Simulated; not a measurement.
**MnSe2: what a guessed cell relaxes into**

Where does this trial cell of MnSe2 go when cell and atoms are let free?

Program: an electronic-structure code. Level of theory: DFT PBE, scalar-relativistic, plane waves, PAW. These are calculated values, not measurements.

## Step 1: The starting structure

It takes space group P4/mmm (No. 123, tetragonal). The conventional cell has a = 3.750 Å, b = 3.750 Å, c = 5.304 Å, α = 90.00°, β = 90.00°, γ = 90.00°. Around Mn (site symmetry 4/mmm) lie 6 Se at 2.65 Å. Se (site symmetry 4/mmm) is surrounded by 2 Mn at 2.65 Å. Se (site symmetry 4/mmm) is surrounded by 4 Mn at 2.65 Å.

Structure file:

```
Mn Se
1.0
     3.75049    0.00000    0.00000
     0.00000    3.75049    0.00000
     0.00000    0.00000    5.30400
Mn Se
1 2
Direct
  0.00000 0.00000 0.00000
  0.00000 0.00000 0.50000
  0.50000 0.50000 0.00000
```

The cell is invented: ordered vacancies on the cation sites of rock salt (P4/mmm, No. 123). The dimensions are guesses.

## Step 2: Probe: one point on a coarse mesh

The input, input.yaml:

```yaml
crystal:
  lattice:
    - [3.75049437, 0.0, 0.0]
    - [0.0, 3.75049437, 0.0]
    - [0.0, 0.0, 5.304]
  atoms:
    - { symbol: Mn, position: [0.0, 0.0, 0.0], spin: 4.0 }
    - { symbol: Se, position: [0.0, 0.0, 0.5] }
    - { symbol: Se, position: [0.5, 0.5, 0.0] }
basis:
  ecutwfc: 420
kpoints:
  mp_grid: { grid: [4, 4, 4] }
hamiltonian:
  xc: pbe
scf:
  occupations: { method: gaussian, width: 0.1 }
  lower_state_search: "off"
output:
  forces: true
  stress: true
  eigenvalues: true
  populations: true
magnetization:
  spin_polarized: true
```

Started as:

```sh
> dft run input.yaml --threads 1 --pin off --max-ram 2048MiB --backend cpu --events-out ev --progress --plain --runs-dir out
```

The program printed, cut to the lines that bear on the results:

```text
[...]
SCF converged after 15 iterations
Magnetization: 3.6656 μB (25.3328 up, 21.6672 down)
Absolute magnetization: 4.5498 μB (∫|ρ↑−ρ↓|, with the PAW one-centre terms)
Spin contamination: 0.4977 ħ² per cell (⟨S²⟩ above its minimum at these occupations)
Per-site moments (μB) at R_I (Å): [(3.8741052269006917, 1.09395), (-0.23389842532408936, 1.09395), (-0.10051910962277044, 1.0939500007544496)]
Free energy (F): -14836.824856 eV
[...]
E sigma→0 (E₀):  -14836.816265 eV
Entropy (-TS):   -0.017181 eV (-5.727 meV/atom)
Fermi energy:    7.108853 eV
[...]
--- Forces (eV/Å), atoms counted from 1 ---
  atom   1  Mn    -0.00000000     0.00000000     0.00000000
  atom   2  Se    -0.00000000    -0.00000000     0.00000000
  atom   3  Se     0.00000000     0.00000000     0.00000000
[...]
--- Stress (GPa, compression-positive) ---
       -5.378504       0.000000       0.000000
        0.000000      -5.378504       0.000000
        0.000000       0.000000      -8.751134
  P = ⅓ Tr σ = -6.5027 GPa (-65.027 kbar)
--- Band table (eV; the first three rows and the last of 36) ---
[...]
--- Löwdin populations: 3 sites ---
  site symbol       q [e]    m [muB]
     0     Mn     14.0246     4.0858
     1     Se     16.3224    -0.3318
     2     Se     16.5126    -0.1201
  spilling = 0.002987 (of n_electrons = 47.000000)
```

It took 8.8 s on 1 thread of Arm Neoverse V1, shared host; peak memory 0.37 GiB.

By site:

| atom | moment in the atom's sphere (μB) | Löwdin electrons |
| --- | --- | --- |
| Mn1 | 3.87 | 14.02 |
| Se2 | -0.23 | 16.32 |
| Se3 | -0.10 | 16.51 |

Read-out: pressure -6.5 GPa, largest force 0.00 eV/Å, gap on this mesh none (metal). A guess like this is first relaxed loosely on the coarse mesh.

## Step 3: A loose first relaxation

input.yaml: that of step 2 with these lines changed.

```diff
@@ -25 +25,6 @@
   spin_polarized: true
+relax:
+  adjacent_minimum: "off"
+  f_tol: 0.04
+  max_steps: 70
+  cell: { stress_tol: 0.4 }
```

Started as:

```sh
> dft run input.yaml --threads 1 --pin off --max-ram 2048MiB --backend cpu --events-out ev --progress --plain --runs-dir out
```

The program printed:

```text
Warning: RAYON_NUM_THREADS=1 ignored (pool sized by the plan → 1); use --threads N
Engine: dft, aarch64-unknown-linux-gnu
Pseudopotentials: kind: paw
Pseudopotential: Mn, paw, valence charge 15, recommended cutoff 420 eV (normal), Mn.paw
Pseudopotential: Se, paw, valence charge 16, recommended cutoff 420 eV (normal), Se.paw
Functional definition: PBE
  parameter kappa = 0.804
  parameter beta = 0.06672455060314922
  exchange = pbe_x(kappa = kappa, mu = beta*pi^2/3)
  correlation = pbe_c(beta = beta)
Crystal: 3 atoms, lattice volume = 74.607 Å³
Basis set: ecut = 420 eV, 1465 PW (Γ), exchange–correlation on 54×54×72 points (8 copies of the dense FFT grid, shifted against one another)
Bands: 31, of which v1, the nominal top of the filled ones, is band 24 counted from 1 (23 counted from 0)
Symmetry: 16 space group operations
Space group: P4/mmm (ITA 123), of the structure as read, at distance tolerance 4.2e-5 Å
Magnetic group: BNS 123.339 (UNI 999), of the structure as read, at distance tolerance 4.2e-5 Å
k-points: 18 of 64
Non-local potential: Mn, projectors of the file, l = 0: 3, l = 1: 2, l = 2: 3, l = 3: 1
Non-local potential: Se, projectors of the file, l = 0: 2, l = 1: 2, l = 2: 3, l = 3: 1
PAW form: soft (Blöchl's): semilocal exchange-correlation on the pseudo side does not see the compensation charge
PAW one-centre angular grid: Mn, 590 points (default); XC on 64 Gauss nodes
PAW one-centre angular grid: Se, 590 points (default); XC on 64 Gauss nodes
Initial density: superposition of atomic densities (chi_scale 0.1, normalization cell, long waves kept (reshape's long-wave potential 0.03 eV rms))
Starting moments: Σ|m| = 4 μB on 1 of 3 sites
Initial wavefunctions: pseudopotential atomic-orbital guess
Functional: x = pbe(κ = 0.804, μ = 0.2195149727645171), c = pbe(β = 0.06672455060314922)
SCF iter   1: F=—  HF=-14842.599391 eV  |F-HF|=—  |Δ(HF+E_count)|=         —  Δρ=2.67e-1 (↑7.04e-2 ↓2.67e-1)  dr2=1.17e2  dr2_m=7.51e0  M=1.120 μB ∫|m|=1.373 μB  β_m=0.30  ethr=3.10e-3  ⟨swp⟩=4.9  Hψ=3964  notcnv=0
preconditioner: auto → Kerker (q_TF=auto, 2.526 Å⁻¹)  [metal: Δε(μ)=0.043 eV  Ē_g=9.036 eV  σ=0.100 eV  W_gap=0.23  n_scr=20 (ndim 8)  ℏωp=18.7 eV  f_vac=0.043  D(μ)=3.49/eV (n_scr^D=36)]
spin=Collinear: Kerker preconditioning applied to the charge; magnetization (m = ρ↑ − ρ↓) channel mixes plain (no charge-response kernel on spin).
SCF iter   2: F=—  HF=-14841.909317 eV  |F-HF|=—  |Δ(HF+E_count)|=   6.90e-1  Δρ=1.67e-1 (↑1.67e-1 ↓7.59e-2)  dr2=4.30e1  dr2_m=1.63e0  M=3.000 μB ∫|m|=3.276 μB  β_m=0.30  ethr=3.10e-3  ⟨swp⟩=4.0  Hψ=2875  notcnv=0  defer=56
SCF iter   3: F=—  HF=-14837.168159 eV  |F-HF|=—  |Δ(HF+E_count)|=    4.74e0  Δρ=3.97e-2 (↑3.06e-2 ↓3.97e-2)  dr2=2.66e0  dr2_m=4.94e-2  M=3.736 μB ∫|m|=4.215 μB  β_m=0.30  ethr=3.10e-3  ⟨swp⟩=3.6  Hψ=2690  notcnv=0  defer=70
Mixer restart at iter 3: flushing history
spin-set hold released at iteration 3 (the charge has settled, or the pull on large starting moments outlasts its swing): the magnetisation degrees of freedom join the quasi-Newton model from the next iteration; the mixer history was flushed
SCF iter   4: F=—  HF=-14836.867552 eV  |F-HF|=—  |Δ(HF+E_count)|=   3.01e-1  Δρ=1.78e-2 (↑1.78e-2 ↓1.03e-2)  dr2=5.44e-1  dr2_m=7.72e-2  M=3.838 μB ∫|m|=4.163 μB  β_m=0.29  ethr=3.10e-3  ⟨swp⟩=2.8  Hψ=2403  notcnv=0  defer=76
SCF iter   5: F=—  HF=-14836.826162 eV  |F-HF|=—  |Δ(HF+E_count)|=   4.14e-2  Δρ=1.35e-2 (↑9.36e-3 ↓1.35e-2)  dr2=1.31e-1  dr2_m=5.90e-2  M=3.831 μB ∫|m|=4.240 μB  β_m=0.29  ethr=1.16e-3  ⟨swp⟩=2.1  Hψ=1327  notcnv=0  defer=78
SCF iter   6: F=—  HF=-14836.821845 eV  |F-HF|=—  |Δ(HF+E_count)|=   4.32e-3  Δρ=8.43e-3 (↑3.16e-3 ↓8.43e-3)  dr2=3.42e-2  dr2_m=1.45e-2  M=3.818 μB ∫|m|=4.373 μB  β_m=0.52  ethr=2.78e-4  ⟨swp⟩=2.0  Hψ=1502  notcnv=0  defer=78
SCF iter   7: F=—  HF=-14836.823308 eV  |F-HF|=—  |Δ(HF+E_count)|=   1.46e-3  Δρ=1.33e-3 (↑8.51e-4 ↓1.33e-3)  dr2=1.89e-3  dr2_m=4.43e-4  M=3.785 μB ∫|m|=4.458 μB  β_m=0.60  ethr=7.27e-5  ⟨swp⟩=2.1  Hψ=1829  notcnv=0  defer=78
SCF iter   8: F=—  HF=-14836.823833 eV  |F-HF|=—  |Δ(HF+E_count)|=   5.25e-4  Δρ=8.56e-4 (↑5.27e-4 ↓8.56e-4)  dr2=6.38e-4  dr2_m=2.44e-4  M=3.759 μB ∫|m|=4.476 μB  β_m=0.80  ethr=4.03e-6  ⟨swp⟩=2.4  Hψ=1744  notcnv=0  defer=78
SCF iter   9: F=—  HF=-14836.824436 eV  |F-HF|=—  |Δ(HF+E_count)|=   6.03e-4  Δρ=3.95e-4 (↑3.71e-4 ↓3.95e-4)  dr2=7.71e-5  dr2_m=8.62e-5  M=3.730 μB ∫|m|=4.502 μB  β_m=0.90  ethr=1.36e-6  ⟨swp⟩=2.5  Hψ=1720  notcnv=0  defer=78
SCF iter  10: F=—  HF=-14836.824783 eV  |F-HF|=—  |Δ(HF+E_count)|=   3.47e-4  Δρ=2.29e-4 (↑2.21e-4 ↓2.29e-4)  dr2=6.11e-5  dr2_m=2.47e-5  M=3.691 μB ∫|m|=4.541 μB  β_m=0.95  ethr=1.64e-7  ⟨swp⟩=2.1  Hψ=1916  notcnv=0  defer=78
SCF iter  11: F=—  HF=-14836.824844 eV  |F-HF|=—  |Δ(HF+E_count)|=   6.12e-5  Δρ=1.43e-4 (↑7.84e-5 ↓1.43e-4)  dr2=1.74e-5  dr2_m=3.58e-6  M=3.675 μB ∫|m|=4.558 μB  β_m=0.98  ethr=1.30e-7  ⟨swp⟩=2.0  Hψ=1540  notcnv=0  defer=78
SCF iter  12: F=—  HF=-14836.824854 eV  |F-HF|=—  |Δ(HF+E_count)|=   1.01e-5  Δρ=3.31e-5 (↑2.98e-5 ↓3.31e-5)  dr2=7.58e-7  dr2_m=5.36e-7  M=3.669 μB ∫|m|=4.564 μB  β_m=0.89  ethr=3.71e-8  ⟨swp⟩=2.0  Hψ=1809  notcnv=0  defer=78
SCF iter  13: F=—  HF=-14836.824856 eV  |F-HF|=—  |Δ(HF+E_count)|=   1.46e-6  Δρ=3.66e-5 (↑3.66e-5 ↓2.16e-5)  dr2=2.14e-6  dr2_m=1.24e-7  M=3.667 μB ∫|m|=4.567 μB  β_m=0.89  ethr=1.61e-9  ⟨swp⟩=2.3  Hψ=1895  notcnv=0  defer=78
SCF iter  14: F=—  HF=-14836.824856 eV  |F-HF|=—  |Δ(HF+E_count)|=   1.38e-7  Δρ=7.76e-6 (↑7.76e-6 ↓6.02e-6)  dr2=1.66e-7  dr2_m=1.25e-8  M=3.666 μB ∫|m|=4.568 μB  β_m=0.95  ethr=1.61e-9  ⟨swp⟩=2.0  Hψ=1795  notcnv=0  defer=78
SCF iter  15: F=-14836.824856 eV  HF=-14836.824856 eV  |F-HF|=9.63e-9  |Δ(HF+E_count)|=   2.21e-7  Δρ=3.53e-6 (↑3.53e-6 ↓3.23e-6)  dr2=4.61e-8  dr2_m=4.56e-9  M=3.666 μB ∫|m|=4.568 μB  ethr=2.13e-10  ⟨swp⟩=8.5  Hψ=4555  notcnv=0
SCF 1 converged in 15 iterations: F = -14836.824856 eV  dr2 = 4.61e-8
relax step   1: F+E_penalty+E_count = -14836.82485591 eV  Δ(F+E_penalty+E_count) = +0.000e0 eV  max|allowed force component| = 3.948e-30 eV/Å  Δτ_max = 0.0000 Å  P = -6.503 GPa  Ω = 74.607 Å³  (15 SCF iters, dr2 threshold 1.00e-7 eV, accepted)
[... 23 lines left out ...]
relax step   2: F+E_penalty+E_count = -14837.09379034 eV  Δ(F+E_penalty+E_count) = -2.689e-1 eV  max|allowed force component| = 2.265e-28 eV/Å  Δτ_max = 0.0000 Å  P = -2.613 GPa  Ω = 66.179 Å³  energy of the carried Pulay correction = +1.131e-3 eV  (12 SCF iters, dr2 threshold 3.00e-7 eV, accepted)
[... 20 lines left out ...]
relax step   3: F+E_penalty+E_count = -14837.11066631 eV  Δ(F+E_penalty+E_count) = -1.688e-2 eV  max|allowed force component| = 2.301e-31 eV/Å  Δτ_max = 0.0000 Å  P = +2.336 GPa  Ω = 61.090 Å³  energy of the carried Pulay correction = +1.881e-3 eV  (12 SCF iters, dr2 threshold 3.00e-7 eV, accepted)
[... 16 lines left out ...]
relax step   4: F+E_penalty+E_count = -14837.13149125 eV  Δ(F+E_penalty+E_count) = -2.082e-2 eV  max|allowed force component| = 4.076e-30 eV/Å  Δτ_max = 0.0000 Å  P = +0.171 GPa  Ω = 63.104 Å³  energy of the carried Pulay correction = +1.578e-3 eV  (10 SCF iters, dr2 threshold 3.00e-7 eV, accepted)
[... 13 lines left out ...]
relax step   5: F+E_penalty+E_count = -14837.12975584 eV  Δ(F+E_penalty+E_count) = +1.735e-3 eV  max|allowed force component| = 1.131e-29 eV/Å  Δτ_max = 0.0000 Å  P = +0.172 GPa  Ω = 63.104 Å³  stress off target by 1.94e-1 GPa  SCF on the basis re-selected at this cell (its energy is not comparable with the rows above)  (7 SCF iters)
basis re-selected at this cell: Δ(F+E_penalty+E_count) = +1.735e-3 eV, ΔP = +0.000 GPa vs the last step (what re-selecting the basis moved, of the pressure what is left beyond the Pulay correction that the steps carried, after the strain that the cell walked since its last selection, with what the two solves' SCF thresholds leave and, on support functions, any second-order correction that the steps lacked; it is no measure of the basis error at this ecutwfc). The dense FFT grid was sized anew with the basis: this SCF ran on 25×25×36 points, the steps before it on 27×27×36, so part of this shift can come from that change (see relax.cell in the input reference). This SCF's stress stands 1.94e-1 GPa from its target on what of the cell is left free (relax.cell.stress_tol is 4.00e-1 GPa) and its largest allowed force component is 1.13e-29 eV/Å (relax.f_tol is 4.00e-2 eV/Å): within both
SCF converged after 7 iterations
Magnetization: 3.4388 μB (25.2194 up, 21.7806 down)
Absolute magnetization: 3.9287 μB (∫|ρ↑−ρ↓|, with the PAW one-centre terms)
Spin contamination: 0.3191 ħ² per cell (⟨S²⟩ above its minimum at these occupations)
Per-site moments (μB) at R_I (Å): [(3.3904138258905925, 1.0072606092900713), (-0.1236479996763623, 1.0072606092900713), (-0.04471561831247518, 1.0484852330668146)]
Free energy (F): -14837.129756 eV
Harris-Foulkes:  -14837.129756 eV  (|F-HF|=1.58e-10)
Internal energy: -14837.118318 eV  (E = F + TS)
E sigma→0 (E₀):  -14837.124037 eV
Entropy (-TS):   -0.011438 eV (-3.813 meV/atom)
Fermi energy:    9.514791 eV
--- Per-component energies (eV) ---
  E_band       = -1042.384181
  E_kinetic    = 537.661482
  E_local      = -7071.357062  (includes V_loc(G=0)·N_el)
  E_nonlocal   = -943.247459
  E_hartree    = 3320.355589
  E_xc         = -319.736092
  E_vxc        = -338.760123  (∫ρ·V_xc dr)
  E_paw        = -5126.888312  (= ΣΔE_a)
  E_vpaw       = 132.607601  (= ΣTr[D̂ρ^β])
  E_aug_tail   = -0.001248  (compensation charges beyond the density's cutoff)
  E_ewald      = -5233.905215
  E_smearing   = -0.011438  (= −TS)
  E_closure    = 0.000000  (closes the sum)
  Σ components = -14837.129756   (vs F -14837.129756, Δ=0.00e0)
--- Forces (eV/Å), atoms counted from 1 ---
  atom   1  Mn     0.00000000     0.00000000    -0.00000000
  atom   2  Se    -0.00000000     0.00000000    -0.00000000
  atom   3  Se     0.00000000     0.00000000    -0.00000000
  max |Σ_I F_I| component: 1.85e-29 eV/Å
--- Stress (GPa, compression-positive) ---
        0.160517       0.000000      -0.000000
        0.000000       0.160517      -0.000000
       -0.000000      -0.000000       0.193710
  P = ⅓ Tr σ = 0.1716 GPa (1.716 kbar)
--- Band table (eV; the first three rows and the last of 36) ---
  k-point 0 ↑: bands = ["-71.7899", "-40.5638", "-40.5638", "-40.4837", "-38.1716", "-38.1610", "-38.1235", "-38.1235", "-38.1170", "-37.8829", "-37.8652", "-37.8652", "-37.8493", "-37.8486", "-4.6623", "-2.5064", "4.9393", "6.2156", "6.9292", "6.9974", "6.9974", "7.4861", "7.4861", "7.7043", "10.0915", "10.3506", "10.3506", "12.5380", "15.8633", "15.9399", "20.1397"]
[... 3 lines left out ...]
--- Relaxed structure (4 steps of the walk, 4 accepted, 1 SCFs on fresh bases) ---
  F+E_penalty+E_count = -14837.12975584 eV   max|allowed force component| = 1.131e-29 eV/Å   (the final SCF, on the basis selected at the relaxed cell)
  cell:  # Å, volume = 63.1037 Å³
    - [3.5946231189115267, -1.5442276671694105e-33, 0.0]
    - [-1.5442276671694105e-33, 3.5946231189115267, 0.0]
    - [0.0, 0.0, 4.883687802618528]
  atoms:
    - { symbol: Mn, position: [-5.349100218792413e-37, 5.34910021847619e-37, 0.0] }
    - { symbol: Se, position: [-1.3372750541909291e-37, 1.337275054662832e-37, 0.5] }
    - { symbol: Se, position: [0.49999999999999994, 0.49999999999999994, 0.0] }
--- Löwdin populations: 3 sites ---
  site symbol       q [e]    m [muB]
     0     Mn     14.1545     3.6340
     1     Se     16.2932    -0.1780
     2     Se     16.3959    -0.0408
  spilling = 0.003328 (of n_electrons = 47.000000)
```

It took 34 s on 1 thread of Arm Neoverse V1, shared host; peak memory 0.38 GiB.

Relaxation path:

```csv
step,E - E(step 1) (eV/cell),largest force component (eV/Å),pressure (GPa),volume (Å³)
1,0.0000,0.0000,-6.50,74.61
2,-0.2689,0.0000,-2.61,66.18
3,-0.2858,0.0000,2.34,61.09
4,-0.3066,0.0000,0.17,63.10
5,-0.3049,0.0000,0.17,63.10
```

Step 1 is the start. Step 5 repeats the geometry before it on a plane-wave basis chosen anew for that cell, so its energy need not be comparable with the rows above.

|  | before | after | change |
| --- | --- | --- | --- |
| a (Å) | 3.750 | 3.595 | -4.2 % |
| b (Å) | 3.750 | 3.595 | -4.2 % |
| c (Å) | 5.304 | 4.884 | -7.9 % |
| volume (Å³/atom) | 24.87 | 21.03 | -15.4 % |
| shortest distance (Å) | 2.652 | 2.442 | -7.9 % |
| space group (0.01 Å) | P4/mmm | P4/mmm | same |

The run keeps the 16 symmetry operations of the start, so it could not have lowered the symmetry.

Site by site:

| atom | moment in the atom's sphere (μB) | Löwdin electrons |
| --- | --- | --- |
| Mn1 | 3.39 | 14.15 |
| Se2 | -0.12 | 16.29 |
| Se3 | -0.04 | 16.40 |

The Löwdin counts miss 0.16 of the 47 electrons, which the atomic orbitals do not span, so they are no charges.

## Step 4: Coarse relaxation, continued

The end of the coarse run is made exact in the group found at a tolerance of 0.06 Å and reduced to its primitive cell.

input.yaml: that of step 3 with these lines changed.

```diff
@@ -2,7 +2,7 @@
   lattice:
-    - [3.75049437, 0.0, 0.0]
-    - [0.0, 3.75049437, 0.0]
-    - [0.0, 0.0, 5.304]
+    - [3.5946231189, 0.0, 0.0]
+    - [0.0, 3.5946231189, 0.0]
+    - [0.0, 0.0, 4.8836878026]
   atoms:
-    - { symbol: Mn, position: [0.0, 0.0, 0.0], spin: 4.0 }
+    - { symbol: Mn, position: [0.0, 0.0, 0.0], spin: 3.73 }
     - { symbol: Se, position: [0.0, 0.0, 0.5] }
@@ -12,3 +12,3 @@
 kpoints:
-  mp_grid: { grid: [4, 4, 4] }
+  mp_grid: { grid: [6, 6, 4] }
 hamiltonian:
```

Started as:

```sh
> dft run input.yaml --threads 1 --pin off --max-ram 2048MiB --backend cpu --events-out ev --progress --plain --runs-dir out
```

The program printed, cut to the lines that bear on the results:

```text
[...]
relax step   3: F+E_penalty+E_count = -14837.14960996 eV  Δ(F+E_penalty+E_count) = -6.516e-5 eV  max|allowed force component| = 9.532e-31 eV/Å  Δτ_max = 0.0000 Å  P = +0.065 GPa  Ω = 63.516 Å³  stress off target by 3.40e-1 GPa  SCF on the basis re-selected at this cell (its energy is not [...]
SCF converged after 6 iterations
Magnetization: 3.3700 μB (25.1850 up, 21.8150 down)
Absolute magnetization: 4.1207 μB (∫|ρ↑−ρ↓|, with the PAW one-centre terms)
Spin contamination: 0.4005 ħ² per cell (⟨S²⟩ above its minimum at these occupations)
Per-site moments (μB) at R_I (Å): [(3.4174536280025456, 1.0062950824684367), (-0.20969222602583212, 1.0062950824684367), (-0.017299632259881518, 1.0524060351464173)]
Free energy (F): -14837.149610 eV
[...]
E sigma→0 (E₀):  -14837.145058 eV
Entropy (-TS):   -0.009105 eV (-3.035 meV/atom)
Fermi energy:    9.467813 eV
[...]
        0.000000       0.267466       0.000000
        0.000000       0.000000      -0.339888
  P = ⅓ Tr σ = 0.0650 GPa (0.650 kbar)
--- Band table (eV; the first three rows and the last of 60) ---
[...]
--- Relaxed structure (2 steps of the walk, 2 accepted, 1 SCFs on fresh bases) ---
  F+E_penalty+E_count = -14837.14960996 eV   max|allowed force component| = 9.532e-31 eV/Å   (the final SCF, on the basis selected at the relaxed cell)
  cell:  # Å, volume = 63.5156 Å³
    - [3.608065183096629, 1.7389041433334076e-34, 0.0]
    - [1.7389041433334076e-34, 3.608065183096629, 0.0]
    - [0.0, 0.0, 4.879006460453025]
  atoms:
    - { symbol: Mn, position: [-2.0928936348589506e-37, -2.0928936348589506e-37, 0.0] }
    - { symbol: Se, position: [-1.4650255444012655e-36, -2.0928936348589506e-37, 0.5] }
    - { symbol: Se, position: [0.5, 0.5, 0.0] }
--- Löwdin populations: 3 sites ---
  site symbol       q [e]    m [muB]
     0     Mn     14.1462     3.6732
     1     Se     16.2911    -0.3341
     2     Se     16.4063     0.0044
  spilling = 0.003326 (of n_electrons = 47.000000)
```

Wall time 27 s (1 thread of Arm Neoverse V1, shared host); peak memory 0.4 GiB.

Per atom:

| atom | moment in the atom's sphere (μB) | Löwdin electrons |
| --- | --- | --- |
| Mn1 | 3.42 | 14.15 |
| Se2 | -0.21 | 16.29 |
| Se3 | -0.02 | 16.41 |

The Löwdin counts miss 0.16 of the 47 electrons, which the atomic orbitals do not span, so they are no charges.

[end of part 1 of 2]
